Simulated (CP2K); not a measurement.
# C2H6Zn (dimethylzinc): GFN1-xTB

Aim: the vertical ionisation energy of C2H6Zn (dimethylzinc) at GFN1-xTB, from 2 runs. 

The calculation is run with CP2K 2026.2.

10 further runs of the same task are left out: 4 that didn't finish, 6 set aside as unsound or not needed.

## (1) The structure to begin with

C2H6Zn: 9 atoms, total charge 0, spin state singlet. SMILES: `[CH3][Zn][CH3]`. The shape is that of a PBE0-D4/def2-TZVP optimisation.

Bond lengths: C1–Zn2 1.943 Å, Zn2–C3 1.943 Å, C1–H4 1.093 Å, C1–H5 1.093 Å, C1–H6 1.093 Å, C3–H7 1.093 Å, C3–H8 1.093 Å, C3–H9 1.093 Å. Some angles: C1–Zn2–C3 180.0°, Zn2–C1–H4 111.1°, Zn2–C1–H5 111.1°, Zn2–C1–H6 111.1°, Zn2–C3–H7 111.1°, Zn2–C3–H8 111.1°, Zn2–C3–H9 111.1°, H4–C1–H5 107.8°, H4–C1–H6 107.8°, H5–C1–H6 107.8°.

## (2) A single-point energy at GFN1-xTB

Input file run.inp:

```
&GLOBAL
  PROJECT run
  RUN_TYPE ENERGY
  PRINT_LEVEL MEDIUM
&END GLOBAL

&FORCE_EVAL
  METHOD Quickstep
  &DFT
    CHARGE 0
    MULTIPLICITY 1
    # Quickstep
    &QS
      METHOD XTB
      EPS_DEFAULT 1.0E-10
      &XTB
        GFN_TYPE 1
        CHECK_ATOMIC_CHARGES F
      &END XTB
    &END QS
    # cluster boundary conditions
    &POISSON
      PERIODIC NONE
      POISSON_SOLVER ANALYTIC
    &END POISSON
    &SCF
      SCF_GUESS ATOMIC
      EPS_SCF 1.0E-06
      MAX_SCF 150
      ADDED_MOS 8
      &DIAGONALIZATION
        ALGORITHM STANDARD
      &END DIAGONALIZATION
      &MIXING
        METHOD BROYDEN_MIXING
        ALPHA 0.3
        NBUFFER 8
      &END MIXING
      &SMEAR ON
        METHOD FERMI_DIRAC
        ELECTRONIC_TEMPERATURE [K] 300
      &END SMEAR
    &END SCF
    # extra output
    &PRINT
      &MOMENTS
        PERIODIC F
        REFERENCE COM
        MAX_MOMENT 1
      &END MOMENTS
      &MO ON
        ENERGIES T
        OCCUPATION_NUMBERS T
        NDIGITS 6
        &EACH
          QS_SCF 0
        &END EACH
        ADD_LAST NUMERIC
      &END MO
      &HIRSHFELD OFF
      &END HIRSHFELD
    &END PRINT
  &END DFT
  &SUBSYS
    &CELL
      ABC [angstrom] 13.8 14.4 14
      PERIODIC NONE
    &END CELL
    &COORD
      UNIT bohr
      C     -1.7655711     2.4577778    -2.0541323
      Zn     0.0190862    -0.0094486    -0.0037795
      C      1.8027987    -2.4770530     2.0469513
      H     -3.4145461     1.6132592    -2.9687597
      H     -0.5436742     3.2185815    -3.5364335
      H     -2.4252745     4.0434470    -0.9057457
      H      0.8830690    -4.3250162     1.9570004
      H      3.7520512    -2.7115680     1.4033106
      H      1.8593015    -1.8972850     4.0292740
    &END COORD
    &TOPOLOGY
      &CENTER_COORDINATES
      &END CENTER_COORDINATES
    &END TOPOLOGY
  &END SUBSYS
&END FORCE_EVAL
```

Command:

```
$ OMP_NUM_THREADS=1 cp2k.psmp -i run.inp -o run.out
```

The log of the run:

```text
CP2K| version string:                                       CP2K version 2026.2
[...]
 GLOBAL| Method name                                                        CP2K
[...]
 GLOBAL| Run type                                                         ENERGY
[...]
                             - Atoms:                                          9
[...]
                             - Spherical basis functions:                     24
[...]
 Number of electrons:                                                         16
[...]
     1 NoMix/Diag. 0.30E+00    0.0     0.52371504        -8.1804276691 -8.18E+00
[...]
    19 Broy./Diag. 0.30E+00    0.0     0.00000084        -8.1988724811 -2.94E-09
  *** SCF run converged in    19 steps ***
[...]
  Fermi energy:                                                -0.21371683314716
[...]
 TB_DIPOLE| Moment [Debye]          0.00027815       0.00017489      -0.00013218
 TB_DIPOLE| Derivative [a.u.]       0.00000000       0.00000000       0.00000000
[...]
 ENERGY| Total FORCE_EVAL ( QS ) energy [hartree]             -8.198872481116840
[...]
```

It took 0.28 s on 1 thread of Arm Neoverse V2, shared host.

## (3) The doublet cation

Input file qs.inp:

```
&GLOBAL
 PROJECT_NAME qs
 RUN_TYPE ENERGY
 PRINT_LEVEL MEDIUM
&END GLOBAL

&FORCE_EVAL
 METHOD QUICKSTEP
 &DFT
  CHARGE 1
  MULTIPLICITY 2
  LSD T
  &QS
   METHOD XTB
   EPS_DEFAULT 1.0E-10
   &XTB
    GFN_TYPE 1
    CHECK_ATOMIC_CHARGES F
   &END XTB
  &END QS
  &POISSON
   PERIODIC NONE
   POISSON_SOLVER ANALYTIC
  &END POISSON
  &SCF
   SCF_GUESS ATOMIC
   EPS_SCF 1.0E-06
   MAX_SCF 150
   ADDED_MOS 8
   &DIAGONALIZATION
    ALGORITHM STANDARD
   &END DIAGONALIZATION
   &MIXING
    METHOD BROYDEN_MIXING
    ALPHA 0.3
    NBUFFER 8
   &END MIXING
   &SMEAR ON
    METHOD FERMI_DIRAC
    ELECTRONIC_TEMPERATURE [K] 300
    FIXED_MAGNETIC_MOMENT 1.0
   &END SMEAR
  &END SCF
  &PRINT
   &MOMENTS
    PERIODIC F
    REFERENCE COM
    MAX_MOMENT 1
   &END MOMENTS
   &MO ON
    ENERGIES T
    OCCUPATION_NUMBERS T
    NDIGITS 6
    &EACH
     QS_SCF 0
    &END EACH
    ADD_LAST NUMERIC
   &END MO
   &HIRSHFELD OFF
   &END HIRSHFELD
  &END PRINT
 &END DFT
 &SUBSYS
  &CELL
   ABC [angstrom] 13.8 14.4 14
   PERIODIC NONE
  &END CELL
  &COORD
   UNIT bohr
   C     -1.7655711     2.4577778    -2.0541323
   Zn     0.0190862    -0.0094486    -0.0037795
   C      1.8027987    -2.4770530     2.0469513
   H     -3.4145461     1.6132592    -2.9687597
   H     -0.5436742     3.2185815    -3.5364335
   H     -2.4252745     4.0434470    -0.9057457
   H      0.8830690    -4.3250162     1.9570004
   H      3.7520512    -2.7115680     1.4033106
   H      1.8593015    -1.8972850     4.0292740
  &END COORD
  &TOPOLOGY
   &CENTER_COORDINATES
   &END CENTER_COORDINATES
  &END TOPOLOGY
 &END SUBSYS
&END FORCE_EVAL
```

Command:

```
$ OMP_NUM_THREADS=1 cp2k.psmp qs.inp > qs.out
```

The log of the run:

```text
CP2K| version string:                                       CP2K version 2026.2
[...]
 GLOBAL| Method name                                                        CP2K
[...]
 GLOBAL| Run type                                                         ENERGY
[...]
                             - Atoms:                                          9
[...]
                             - Spherical basis functions:                     24
[...]
 Number of electrons:                                                          8
[...]
     1 NoMix/Diag. 0.30E+00    0.0     0.14034768        -7.7032800220 -7.70E+00
[...]
    17 Broy./Diag. 0.30E+00    0.0     0.00000084        -7.7115602179  1.80E-07
  *** SCF run converged in    17 steps ***
[...]
  Fermi energy:                                                -0.53976491143105
[...]
 TB_DIPOLE| Moment [Debye]         -0.00037424      -0.00008217       0.00003617
 TB_DIPOLE| Derivative [a.u.]       0.00000000       0.00000000       0.00000000
[...]
 ENERGY| Total FORCE_EVAL ( QS ) energy [hartree]             -7.711560217941461
[...]
```

Run time: 0.28 s. Hardware: 1 thread of Arm Neoverse V2, shared host.

## (4) What came out

At GFN1-xTB:

| quantity | value |
| --- | --- |
| singlet C2H6Zn: total energy | -8.19887 Eh |
| singlet C2H6Zn: dipole moment (from atomic charges alone) | 0.00 D |
| singlet C2H6Zn: HOMO energy | -10.05 eV |
| singlet C2H6Zn: LUMO energy | -4.92 eV |
| singlet C2H6Zn: HOMO–LUMO gap | 5.13 eV |
| singlet C2H6Zn: dispersion energy | -4.93 kJ/mol |
| doublet cation: total energy | -7.71156 Eh |
| doublet cation: HOMO energy (highest over α and β) | -16.49 eV |
| doublet cation: LUMO energy (lowest over α and β) | -16.49 eV |
| doublet cation: dispersion energy | -4.93 kJ/mol |
| vertical ionisation energy (to the doublet cation) | 13.260 eV |

The vertical ionisation energy comes to 13.26 eV (1279 kJ/mol). xTB total energies overstate such differences by several eV unless an empirical shift is taken off; none is applied here.
